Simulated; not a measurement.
# ZrSeS: the cost of one run

Program: an electronic-structure code. Level of theory: DFT PBE, scalar-relativistic, plane waves, PAW. These are calculated values, not measurements.

**1. The structure to begin with**

Symmetry: P3m1, No. 156, trigonal system. Conventional cell: a = 3.523 Å, b = 3.523 Å, c = 18.000 Å, α = 90.00°, β = 90.00°, γ = 120.00°. Zr (site symmetry 3m) is surrounded by 3 S at 2.66 Å and 3 Se at 2.78 Å. Se (site symmetry 3m) has 3 Zr at 2.78 Å as nearest neighbours. S (site symmetry 3m) has 3 Zr at 2.66 Å as nearest neighbours.

As a file:

```cif
data_structure
_symmetry_space_group_name_H-M 'P 1'
_symmetry_Int_Tables_number 1
_cell_length_a 3.5233
_cell_length_b 3.5233
_cell_length_c 18.0000
_cell_angle_alpha 90.000
_cell_angle_beta 90.000
_cell_angle_gamma 120.000
_cell_volume 193.51
loop_
_atom_site_label
_atom_site_type_symbol
_atom_site_fract_x
_atom_site_fract_y
_atom_site_fract_z
_atom_site_occupancy
Zr1 Zr 0.00000 0.00000 0.49500 1
Se1 Se 0.33333 0.66667 0.60041 1
S1 S 0.33333 0.66667 0.39959 1
```

Recipe of the guess: Janus sheet modelled on a layer of ZrCl2, with S on the Cl sites. The dimensions are guesses.

Only a and b are periodic; c spans vacuum, so the box's volume, pressure and space group aren't properties of the sheet.

**2. A first look at the guess**

Contents of input.yaml:

```yaml
crystal:
  lattice:
    - [3.52328108, 0.0, 0.0]
    - [-1.76164002, 3.05125115, 0.0]
    - [0.0, 0.0, 18.0]
  atoms:
    - { symbol: Zr, position: [0.0, 0.0, 0.495] }
    - { symbol: Se, position: [0.33333333, 0.66666667, 0.60041003] }
    - { symbol: S, position: [0.33333333, 0.66666667, 0.39958997] }
  periodic: [true, true, false]
basis:
  ecutwfc: 420
kpoints:
  mp_grid: { grid: [6, 6, 1] }
hamiltonian:
  xc: pbe
scf:
  occupations: { method: gaussian, width: 0.1 }
  lower_state_search: "off"
output:
  forces: true
  stress: true
  eigenvalues: true
```

Command:

```
$ dft run input.yaml --threads 1 --pin off --max-ram 2048MiB --backend cpu --events-out ev --progress --plain --runs-dir out
```

What time and memory should one allow on 1 thread of Arm Neoverse V2, shared host?

About 4.9 s, with a peak of 0.44 GiB.
